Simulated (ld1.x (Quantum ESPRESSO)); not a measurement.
# A TM potential for tungsten, from input to tests

Do these settings give a usable potential? It is generated, then checked for transferability, scattering, ghosts and hardness.

The numbers are computed with ld1.x (Quantum ESPRESSO) 7.5 (PBE, scalar-relativistic, spin-unpolarised reference atom).

**1. Starting point**

The settings as typed:

```
element                 : tungsten (W, Z = 74)
type                    : norm-conserving Troullier–Martins (Kleinman–Bylander form)
frozen core             : [Xe] 4f14
valence charge          : 6
reference configuration : 5d4 6s2 6p0
partial waves           : 6s (bound): rc 2.80 bohr; 6p (bound, empty): rc 4.10 bohr; 5d (bound): rc 1.40 bohr
local potential         : all-electron potential smoothed inside 1.70 bohr (lloc = -1)
core correction         : not asked for
```

An earlier all-electron run gives the scale for the radii.

All-electron outer shells of the reference configuration (PBE, scalar-relativistic, ld1.x):

```tsv
shell	level (eV)	outermost node (bohr)	outermost maximum (bohr)
5p	-43.20	0.57	1.09
4f	-33.21	–	0.43
6s	-5.71	1.28	2.67
5d	-4.48	0.63	1.49
6p	-1.36	1.54	3.75
```

**2. The generation run**

W.in reads:

```
 &input
   title='W', zed=74., rel=1, dft='PBE', iswitch=3,
   config='[Xe] 4f14 5d4 6s2 6p0',
   nld=3, rlderiv=4.45, eminld=-2.0, emaxld=5.0, deld=0.02
 /
 &inputp
   pseudotype=2, tm=.true., lloc=-1, rcloc=1.70,
   nlcc=.false.,
   file_pseudopw='W.UPF', file_wfcaegen='ae.wfc', file_wfcncgen='nc.wfc', file_beta='beta', file_chi='chi'
 /
3
6S  1  0   2.00   0.00  2.80  2.80  0.0
6P  2  1   0.00   0.00  4.10  4.10  0.0
5D  3  2   4.00   0.00  1.40  1.40  0.0
 &test
   configts(1)='5d4 6s2 6p0'
 /
```

Command:

```sh
$ ld1.x < W.in > W.out
```

The output, W.out (without the banner and most projector matrices):

```text
     Program LD1 v.7.5
     --------------------------- All-electron run ----------------------------

     W
     scalar relativistic calculation

     atomic number is 74.00
     dft =PBE   lsd =0 sic =0 latt =0  beta=0.20 tr2=1.0E-14
     Exchange-correlation= PBE
                           (   1   4   3   4   0   0   0)
     mesh =1273 r(mesh) =  99.08072 a.u. xmin = -7.00 dx = 0.01250
     1 Ry =  13.60569312 eV, c = 137.03599908

     n l     nl                  e(Ry)          e(Ha)          e(eV)
     1 0     1S 1( 2.00)     -5108.0325     -2554.0163    -69498.3227
     2 0     2S 1( 2.00)      -881.6250      -440.8125    -11995.1197
     2 1     2P 1( 6.00)      -770.9375      -385.4687    -10489.1389
     3 0     3S 1( 2.00)      -203.0444      -101.5222     -2762.5605
     3 1     3P 1( 6.00)      -170.2715       -85.1358     -2316.6624
     4 0     4S 1( 2.00)       -41.8880       -20.9440      -569.9155
     4 1     4P 1( 6.00)       -31.1402       -15.5701      -423.6836
     3 2     3D 1(10.00)      -132.6048       -66.3024     -1804.1802
     5 0     5S 1( 2.00)        -5.8117        -2.9059       -79.0726
     5 1     5P 1( 6.00)        -3.1753        -1.5876       -43.2016
     4 2     4D 1(10.00)       -17.5243        -8.7621      -238.4301
     4 3     4F 1(14.00)        -2.4407        -1.2203       -33.2069
     5 2     5D 1( 4.00)        -0.3293        -0.1646        -4.4800
     6 0     6S 1( 2.00)        -0.4199        -0.2099        -5.7127
     6 1     6P 1( 0.00)        -0.1001        -0.0500        -1.3613

     final scf error:  6.9E-15 reached in  30 iterations

     Etot =  -32285.036163 Ry,  -16142.518081 Ha, -439260.294494 eV

     Ekin =   35580.599384 Ry,   17790.299692 Ha,  484098.716355 eV
     Encl =  -79832.739882 Ry,  -39916.369941 Ha,-1086179.759998 eV
     Eh   =   12612.479938 Ry,    6306.239969 Ha,  171601.531560 eV
     Exc  =    -645.375604 Ry,    -322.687802 Ha,   -8780.782411 eV

     normalization and overlap integrals

     s(1S/1S) =  1.000000  <r> =   0.0183  <r2> =    0.0005  r(max) =   0.0115
     s(2S/2S) =  1.000000  <r> =   0.0776  <r2> =    0.0071  r(max) =   0.0653
     s(2P/2P) =  1.000000  <r> =   0.0694  <r2> =    0.0059  r(max) =   0.0541
     s(3S/3S) =  1.000000  <r> =   0.2010  <r2> =    0.0462  r(max) =   0.1842
     s(3P/3P) =  1.000000  <r> =   0.2013  <r2> =    0.0470  r(max) =   0.1842
     s(4S/4S) =  1.000000  <r> =   0.4495  <r2> =    0.2281  r(max) =   0.4204
     s(4P/4P) =  1.000000  <r> =   0.4780  <r2> =    0.2599  r(max) =   0.4419
     s(3D/3D) =  1.000000  <r> =   0.1824  <r2> =    0.0390  r(max) =   0.1490
     s(5S/5S) =  1.000000  <r> =   1.0670  <r2> =    1.2795  r(max) =   0.9593
     s(5P/5P) =  1.000000  <r> =   1.2493  <r2> =    1.7716  r(max) =   1.0870
     s(4D/4D) =  1.000000  <r> =   0.5113  <r2> =    0.3030  r(max) =   0.4531
     s(4F/4F) =  1.000000  <r> =   0.6078  <r2> =    0.4644  r(max) =   0.4310
     s(5D/5D) =  1.000000  <r> =   2.0741  <r2> =    5.2814  r(max) =   1.4858
     s(6S/6S) =  1.000000  <r> =   3.1762  <r2> =   11.5366  r(max) =   2.6736
     s(6P/6P) =  1.000000  <r> =   4.8422  <r2> =   27.6044  r(max) =   3.7469

     ------------------------ End of All-electron run ------------------------

     --------------------- Generating NC pseudopotential ---------------------

      Generating local potential from pseudized AE potential:
      Matching radius rcloc =   1.7000

      Local pseudo, rcloc= 1.684 Estimated cut-off energy=     8.89 Ry

      Wfc   6S  rcut= 2.776  Using Troullier-Martins method

      Wfc   6P  rcut= 4.141  Using Troullier-Martins method

      Wfc   5D  rcut= 1.413  Using Troullier-Martins method

     ------------------- End of pseudopotential generation -------------------

     [... the all-electron block is printed once more ...]


     Computing logarithmic derivative in   4.43578
     Computing logarithmic derivative in   4.43578
     Computing the partial wave expansion
     R is outside the sphere for l=    0 j= 0.00
     R is outside the sphere for l=    1 j= 0.00
     R is outside the sphere for l=    2 j= 0.00

     ---------------------- Testing the pseudopotential ----------------------

     W
     scalar relativistic calculation

     atomic number is 74.00   valence charge is  6.00
     dft =PBE   lsd =0 sic =0 latt =0  beta=0.20 tr2=1.0E-14
     mesh =1273 r(mesh) =  99.08072 xmin = -7.00 dx = 0.01250

     n l     nl             e AE (Ry)        e PS (Ry)    De AE-PS (Ry)
     3 2     5D   1( 4.00)       -0.32927       -0.32925       -0.00002
     1 0     6S   1( 2.00)       -0.41988       -0.41988        0.00000
     2 1     6P   1( 0.00)       -0.10005       -0.10005        0.00000

     eps = 9.5E-16  iter =  8

     Etot =  -32285.036163 Ry,  -16142.518081 Ha, -439260.294494 eV
     Etotps =   -14.601949 Ry,      -7.300975 Ha,    -198.669639 eV

     Ekin =      12.995148 Ry,       6.497574 Ha,     176.807994 eV
     Encl =     -39.164325 Ry,     -19.582163 Ha,    -532.857792 eV
     Ehrt =      13.436498 Ry,       6.718249 Ha,     182.812865 eV
     Ecxc =      -3.368572 Ry,      -1.684286 Ha,     -45.831751 eV
     Epseu=       1.499302 Ry,       0.749651 Ha,      20.399045 eV

     ---------------------- End of pseudopotential test ----------------------
```

Wall time 6 s (1 thread of Intel Xeon Platinum 8488C, shared host). (Generation and the later configuration tests together.)

Partial waves on a coarse radial grid (AE all-electron, PS pseudo):

```
r (bohr)    6s AE   6s PS    6p AE   6p PS
   0.205  -0.0490  0.0185  -0.0323  0.0028
   0.410   0.1560  0.0395   0.1094  0.0113
   0.615  -0.1512  0.0658  -0.0485  0.0253
   0.820  -0.2986  0.1007  -0.1750  0.0449
   1.025  -0.2259  0.1477  -0.1938  0.0700
   1.230  -0.0485  0.2095  -0.1387  0.1004
   1.435   0.1465  0.2865  -0.0491  0.1358
   1.640   0.3167  0.3745   0.0493  0.1757
   1.845   0.4479  0.4636   0.1430  0.2190
   2.050   0.5398  0.5411   0.2259  0.2646
   2.255   0.5976  0.5969   0.2961  0.3105
   2.460   0.6276  0.6274   0.3535  0.3545
   2.665   0.6360  0.6360   0.3990  0.3946
   2.870   0.6281  0.6281   0.4337  0.4285
   3.075   0.6083  0.6083   0.4588  0.4551
   3.280   0.5802  0.5802   0.4756  0.4737
   3.485   0.5467  0.5467   0.4854  0.4847
   3.690   0.5102  0.5102   0.4893  0.4891
   3.895   0.4722  0.4722   0.4883  0.4883
   4.100   0.4342  0.4342   0.4834  0.4834
   4.305   0.3971  0.3971   0.4755  0.4755
   4.510   0.3615  0.3615   0.4651  0.4651
   4.715   0.3278  0.3278   0.4530  0.4530
   4.920   0.2964  0.2964   0.4395  0.4395
   5.125   0.2672  0.2672   0.4250  0.4250
   5.330   0.2404  0.2404   0.4099  0.4099
```

(Part 1 of 2 ends here.)
